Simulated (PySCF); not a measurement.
# C5H12BFO: a tour of settings, part 2 of 3

PySCF 2.14.0. Atoms count from 0. The steps go on from the part before.

### 4 Indirect couplings: PW91/pcSseg-1

The job: settings as JSON, then the geometry in Å.

```
{"job": {"kind": "j", "xc": "PW91", "basis": "pcSseg-1", "scf": {"damp": 0.2}}, "charge": 0, "multiplicity": 1}
B     -1.083438    -1.922058    -0.628894
O     -0.480225    -0.622825     0.170363
C     -1.429775     0.419026     0.378383
C     -0.580983     1.647842     0.668914
C      0.566212     1.456145    -0.322552
C      0.715429    -0.070136    -0.391385
C      1.886639    -0.590107     0.445870
F      3.068494    -0.141366    -0.083062
H     -0.190095    -2.703283    -0.620290
H     -1.376430    -1.536976    -1.718982
H     -2.012794    -2.249853     0.030178
H     -2.076891     0.111597     1.200614
H     -2.036098     0.556005    -0.524629
H     -1.124647     2.576279     0.513116
H     -0.213716     1.622904     1.695670
H      1.490893     1.933080    -0.003826
H      0.294276     1.853316    -1.300310
H      0.835288    -0.422414    -1.421292
H      1.833848    -0.223308     1.476283
H      1.908866    -1.683189     0.432793
```

With the program's defaults for keys left out, this is: PW91/pcSseg-1 indirect spin-spin coupling, non-relativistic, gas phase.

Output:

```text
damping 0.20 in the first 6 cycles
final grid: 154528 points
cycle   1  E = -397.3250796582  dE =  6.918e-01  |g| = 6.916e-01  |ddm| = 3.802e+00
cycle   2  E = -397.3367408181  dE = -1.166e-02  |g| = 7.242e-01  |ddm| = 1.204e+00
cycle   3  E = -397.2987004541  dE =  3.804e-02  |g| = 8.997e-01  |ddm| = 1.136e+00
cycle   4  E = -397.1857968565  dE =  1.129e-01  |g| = 1.216e+00  |ddm| = 1.437e+00
cycle   5  E = -397.0115496191  dE =  1.742e-01  |g| = 1.634e+00  |ddm| = 1.751e+00
cycle   6  E = -395.2921023331  dE =  1.719e+00  |g| = 3.387e+00  |ddm| = 4.518e+00
cycle   7  E = -389.7457429808  dE =  5.546e+00  |g| = 6.285e+00  |ddm| = 6.232e+00
cycle   8  E = -397.0783179955  dE = -7.333e+00  |g| = 1.327e+00  |ddm| = 4.045e+00
cycle   9  E = -397.2431703213  dE = -1.649e-01  |g| = 9.156e-01  |ddm| = 1.817e+00
cycle  10  E = -397.4312834516  dE = -1.881e-01  |g| = 9.968e-02  |ddm| = 7.537e-01
cycle  11  E = -397.4318291889  dE = -5.457e-04  |g| = 9.828e-02  |ddm| = 1.546e-01
cycle  12  E = -397.4335155581  dE = -1.686e-03  |g| = 1.505e-02  |ddm| = 7.318e-02
cycle  13  E = -397.4335541444  dE = -3.859e-05  |g| = 6.888e-03  |ddm| = 1.910e-02
cycle  14  E = -397.4335635272  dE = -9.383e-06  |g| = 1.542e-03  |ddm| = 5.767e-03
cycle  15  E = -397.4335640386  dE = -5.114e-07  |g| = 3.894e-04  |ddm| = 1.910e-03
cycle  16  E = -397.4335640723  dE = -3.375e-08  |g| = 1.403e-04  |ddm| = 4.467e-04
cycle  17  E = -397.4335640769  dE = -4.599e-09  |g| = 2.879e-05  |ddm| = 1.498e-04
cycle  18  E = -397.4335640771  dE = -1.838e-10  |g| = 1.053e-05  |ddm| = 3.810e-05
converged SCF energy = -397.4335640771

Indirect spin-spin couplings (Hz)
  i      j    bonds     total        FC       PSO       DSO        SD
  0 B    1 O    1      6.586     7.865    -0.323    -0.154    -0.801
  0 B    2 C    2      0.265     0.410    -0.150    -0.004     0.008
  0 B    3 C    3      0.999     1.021     0.061    -0.100     0.017
  0 B    4 C    3      0.315     0.322     0.063    -0.079     0.009
  0 B    5 C    2     -0.076     0.075    -0.178     0.018     0.009
  0 B    6 C    3      0.243     0.239     0.019    -0.001    -0.014
  0 B    7 F    4      0.332     0.220     0.426    -0.237    -0.077
  0 B    8 H    1    120.545   120.422    -0.794     0.796     0.121
  0 B    9 H    1    121.574   121.465    -0.804     0.807     0.105
  0 B   10 H    1    121.207   121.085    -0.774     0.768     0.128
  0 B   11 H    3      0.023     0.077     0.047    -0.085    -0.015
  0 B   12 H    3      1.765     1.769    -0.172     0.185    -0.017
  0 B   17 H    3      2.056     2.013    -0.281     0.343    -0.018
  1 O    2 C    1     11.210    12.080    -0.706    -0.163         -
  1 O    3 C    2     -1.292    -1.702     0.436    -0.026         -
  1 O    4 C    2     -1.035    -1.229     0.216    -0.022         -
  1 O    5 C    1     12.932    13.924    -0.806    -0.186         -
  1 O    6 C    2    -10.875   -11.143     0.319    -0.051         -
  1 O    7 F    3     -2.128    -3.252     2.149     0.133    -1.158
  1 O    8 H    2     -5.650    -5.495    -0.026    -0.130         -
  1 O    9 H    2      0.112     0.131     0.064    -0.083         -
  1 O   10 H    2     -5.849    -5.653    -0.074    -0.121         -
  1 O   11 H    2    -10.314    -9.865    -0.431    -0.018         -
  1 O   12 H    2     -1.858    -1.601    -0.280     0.022         -
  1 O   13 H    3     -6.310    -6.364    -0.187     0.241         -
  1 O   14 H    3      0.034     0.044     0.004    -0.014         -
  1 O   15 H    3     -3.391    -3.416    -0.170     0.195         -
  1 O   16 H    3      0.058     0.100    -0.151     0.109         -
  1 O   17 H    2     -2.989    -2.601    -0.365    -0.023         -
  1 O   18 H    3      0.162     0.100     0.166    -0.104         -
  1 O   19 H    3      0.080     0.204     0.012    -0.136         -
  2 C    3 C    1     42.569    43.257    -0.943     0.256         -
  2 C    4 C    2     -0.952    -0.753    -0.257     0.058         -
  2 C    5 C    2      1.733     2.000    -0.295     0.027         -
  2 C    6 C    3      1.236     1.248     0.033    -0.044         -
  2 C    7 F    4      0.339     0.733    -0.132    -0.280     0.018
  2 C    8 H    3      6.484     6.552     0.295    -0.363         -
  2 C    9 H    3      2.526     2.540    -0.073     0.059         -
  2 C   10 H    3      1.461     1.456    -0.120     0.125         -
  2 C   11 H    1    159.083   158.106    -0.066     1.043         -
  2 C   12 H    1    159.463   158.463    -0.097     1.097         -
  2 C   13 H    2      2.727     2.782     0.010    -0.065         -
  2 C   14 H    2     -3.618    -3.397    -0.198    -0.023         -
  2 C   15 H    3      5.686     5.747     0.353    -0.414         -
  2 C   16 H    3      0.264     0.391    -0.114    -0.014         -
  2 C   17 H    3      0.713     0.807     0.200    -0.294         -
  2 C   19 H    4     -0.257    -0.208     0.262    -0.310         -
  3 C    4 C    1     40.155    40.195    -0.286     0.246         -
  3 C    5 C    2     -1.376    -1.179    -0.261     0.065         -
  3 C    6 C    3      0.036     0.018     0.015     0.003         -
  3 C    8 H    4      1.388     1.436     0.254    -0.302         -
  3 C    9 H    4     -0.208    -0.163     0.147    -0.192         -
  3 C   10 H    4      0.154     0.192     0.200    -0.239         -
  3 C   11 H    2     -0.828    -0.685    -0.010    -0.133         -
  3 C   12 H    2     -1.108    -0.945    -0.089    -0.073         -
  3 C   13 H    1    148.816   146.942     0.961     0.913         -
  3 C   14 H    1    147.918   145.946     0.993     0.979         -
  3 C   15 H    2     -2.556    -2.566     0.088    -0.079         -
  3 C   16 H    2     -2.591    -2.561     0.036    -0.066         -
  3 C   17 H    3      2.218     2.289     0.298    -0.368         -
  3 C   19 H    4     -0.229    -0.185     0.245    -0.289         -
  4 C    5 C    1     45.362    45.978    -0.922     0.306         -
  4 C    6 C    2     -0.936    -0.915    -0.072     0.052         -
  4 C    7 F    3     -0.024     0.737    -0.767     0.078    -0.071
  4 C   10 H    4      0.667     0.716     0.238    -0.287         -
  4 C   11 H    3      6.480     6.563     0.369    -0.452         -
  4 C   12 H    3      1.098     1.140    -0.059     0.017         -
  4 C   13 H    2     -2.122    -2.120     0.106    -0.107         -
  4 C   14 H    2     -2.338    -2.313     0.017    -0.042         -
  4 C   15 H    1    149.809   147.970     0.809     1.030         -
  4 C   16 H    1    148.917   146.981     0.936     0.999         -
  4 C   17 H    2      0.289     0.414    -0.143     0.018         -
  4 C   18 H    3      3.392     3.369    -0.133     0.156         -
  4 C   19 H    3      5.667     5.750     0.312    -0.395         -
  5 C    6 C    1     54.790    55.243    -0.778     0.325         -
  5 C    7 F    2     22.129    27.659    -5.463     0.147    -0.213
  5 C    8 H    3      1.139     1.137    -0.175     0.177         -
  5 C    9 H    3      2.298     2.296    -0.129     0.130         -
  5 C   10 H    3      6.355     6.410     0.266    -0.321         -
  5 C   11 H    3      5.799     5.883     0.403    -0.487         -
  5 C   12 H    3     -0.187    -0.126     0.022    -0.083         -
  5 C   13 H    3      5.486     5.541     0.317    -0.372         -
  5 C   14 H    3      0.279     0.363    -0.095     0.012         -
  5 C   15 H    2      1.005     0.988    -0.089     0.105         -
  5 C   16 H    2     -1.873    -1.651    -0.328     0.106         -
  5 C   17 H    1    166.389   165.413    -0.398     1.373         -
  5 C   18 H    2     -0.876    -0.840    -0.136     0.100         -
  5 C   19 H    2     -1.020    -0.940    -0.181     0.101         -
  6 C    7 F    1   -204.258  -251.985    26.652     0.795    20.281
  6 C    8 H    4      0.616     0.585    -0.200     0.231         -
  6 C    9 H    4     -0.254    -0.224     0.104    -0.134         -
  6 C   10 H    4     -0.212    -0.209     0.134    -0.136         -
  6 C   11 H    4     -0.335    -0.318     0.181    -0.198         -
  6 C   12 H    4      0.827     0.876     0.280    -0.329         -
  6 C   13 H    4     -0.376    -0.323     0.247    -0.300         -
  6 C   15 H    3      3.094     3.108    -0.280     0.265         -
  6 C   16 H    3      4.814     4.893     0.227    -0.306         -
  6 C   17 H    2     -2.114    -2.056    -0.156     0.097         -
  6 C   18 H    1    157.410   156.493    -0.270     1.187         -
  6 C   19 H    1    161.189   160.364    -0.314     1.138         -
  7 F    9 H    5      0.235     0.183     0.735    -0.630    -0.054
  7 F   11 H    5      0.922     1.142     0.926    -1.136    -0.010
  7 F   12 H    5      0.631     0.774     0.925    -1.091     0.022
  7 F   13 H    5      0.458     0.485     1.015    -0.983    -0.060
  7 F   14 H    5      0.425     0.417     0.517    -0.347    -0.162
  7 F   15 H    4      3.430     3.071    -0.546     1.179    -0.275
  7 F   16 H    4      0.213     0.522     0.365    -0.569    -0.104
  7 F   17 H    3      2.022     1.628     0.731     0.192    -0.530
  7 F   18 H    2     48.564    42.241    10.456    -0.956    -3.176
  7 F   19 H    2     44.749    39.062     9.998    -1.064    -3.247
  8 H    9 H    2     -8.857    -8.611     0.960    -1.206         -
  8 H   10 H    2    -10.682   -10.401     1.007    -1.288         -
  8 H   11 H    4     -0.334    -0.117     0.904    -1.121         -
  8 H   12 H    4     -0.300    -0.064     0.937    -1.172         -
  8 H   14 H    5     -0.190    -0.027     0.819    -0.983         -
  8 H   19 H    5      0.367    -0.012    -1.825     2.204         -
  9 H   10 H    2     -9.008    -8.752     1.013    -1.269         -
  9 H   11 H    4     -0.263    -0.098     0.696    -0.861         -
  9 H   14 H    5      0.175     0.375     1.075    -1.276         -
  9 H   15 H    5     -0.181    -0.016     0.943    -1.107         -
 10 H   11 H    4      0.235     0.066    -0.986     1.155         -
 10 H   12 H    4      0.229     0.198    -0.301     0.333         -
 10 H   13 H    5     -0.224    -0.079     0.834    -0.979         -
 10 H   14 H    5     -0.160    -0.031     0.656    -0.785         -
 10 H   15 H    5      0.448     0.646     1.108    -1.307         -
 10 H   16 H    5     -0.217    -0.046     0.792    -0.963         -
 10 H   17 H    4     -0.190     0.020     0.861    -1.071         -
 10 H   18 H    5     -0.153    -0.044     0.538    -0.647         -
 11 H   12 H    2     -8.747    -8.665     1.859    -1.941         -
 11 H   13 H    3     -0.066     0.124     0.900    -1.090         -
 11 H   14 H    3      4.585     4.591    -0.158     0.152         -
 11 H   15 H    4      0.602     0.857     1.572    -1.827         -
 11 H   16 H    4     -0.691    -0.380     1.563    -1.874         -
 11 H   17 H    4     -0.742    -0.421     1.826    -2.147         -
 12 H   13 H    3      2.610     2.606    -0.111     0.115         -
 12 H   14 H    3      9.643    10.063     2.186    -2.606         -
 12 H   15 H    4     -0.650    -0.389     1.532    -1.792         -
 12 H   16 H    4     -0.155    -0.231    -0.804     0.880         -
 12 H   18 H    5     -0.177     0.030     1.190    -1.397         -
 12 H   19 H    5     -0.220    -0.020     1.149    -1.349         -
 13 H   14 H    2    -11.384   -11.366     2.149    -2.167         -
 13 H   15 H    3      0.034     0.219     0.898    -1.082         -
 13 H   16 H    3      4.938     4.923    -0.186     0.202         -
 13 H   17 H    4     -0.332    -0.100     1.354    -1.586         -
 14 H   15 H    3      5.111     5.061    -0.305     0.355         -
 14 H   16 H    3      9.727    10.091     2.182    -2.546         -
 14 H   17 H    4     -0.687    -0.384     1.664    -1.967         -
 14 H   18 H    5      0.380     0.059    -1.760     2.081         -
 15 H   16 H    2    -11.893   -11.929     1.929    -1.893         -
 15 H   17 H    3      1.063     1.251     1.069    -1.256         -
 16 H   17 H    3      6.650     6.504    -0.785     0.931         -
 16 H   18 H    4     -0.594    -0.372     1.376    -1.598         -
 16 H   19 H    4      0.752     1.001     1.459    -1.709         -
 17 H   18 H    3      8.126     8.508     2.186    -2.568         -
 17 H   19 H    3      2.793     2.719    -0.075     0.148         -
 18 H   19 H    2     -6.857    -6.770     1.761    -1.847         -
```

It took 2 min on 1 thread of Intel Xeon Platinum 8175M at 2.50GHz, shared host; peak memory 0.75 GiB.

This basis has no tight s functions, so the Fermi-contact terms are rough.

Couplings of 1 Hz or more over one to four bonds, nine at most for each number, with means over like pairs (isotopes 11B, 13C, 19F, 1H, 17O):

```tsv
pair	bonds	J (Hz)	Fermi contact (Hz)	dihedral (°)
C6–F7	1	-204.3	-252.0	–
C5–H17	1	166.4	165.4	–
C6–H19	1	161.2	160.4	–
C2–H12	1	159.5	158.5	–
C2–H11	1	159.1	158.1	–
C6–H18	1	157.4	156.5	–
C4–H15	1	149.8	148.0	–
C4–H16	1	148.9	147.0	–
C3–H13	1	148.8	146.9	–
F7–H18	2	48.6	42.2	–
F7–H19	2	44.7	39.1	–
C5–F7	2	22.1	27.7	–
H15–H16	2	-11.9	-11.9	–
H13–H14	2	-11.4	-11.4	–
O1–C6	2	-10.9	-11.1	–
O1–H11	2	-10.3	-9.9	–
H8–H9	2	-9.5	-9.3	–
H11–H12	2	-8.7	-8.7	–
H14–H16	3	9.7	10.1	-158
H12–H14	3	9.6	10.1	164
H17–H18	3	8.1	8.5	177
H16–H17	3	6.7	6.5	18
C4–H11	3	6.5	6.6	157
O1–H13	3	-6.3	-6.4	160
C5–H11	3	5.8	5.9	-153
C2–H15	3	5.7	5.7	-154
C4–H19	3	5.7	5.8	176
F7–H15	4	3.4	3.1	–
```

The spin-dipole term was solved for some atoms only; pairs without it lack that part.

The response was solved for the nuclei of B, C, F, H alone, so couplings that need other nuclei can be missing.

Quadrupole couplings from the field gradients of the same density:

```tsv
atom	isotope	eQq/h (MHz)	η
O1	17O	11.2	0.65
B0	11B	3.777	0.04
```

Joined with the shifts from before (PBE0/pcSseg-1, scaled to CDCl3 for protons on carbon, raw for the others), the couplings predict the line list below for 500 MHz. Couplings to quadrupolar nuclei are left out.

¹H NMR δ 4.98 (m, 1H), 4.26 (m, 1H), 4.22 (m, 1H), 4.03 (m, 1H), 3.71 (m, 1H), 3.05 (br, 3H), 2.22 (m, 1H), 2.15 (m, 1H), 1.94 (m, 1H), 1.87 (m, 1H).

(Part 2 of 3 ends here.)
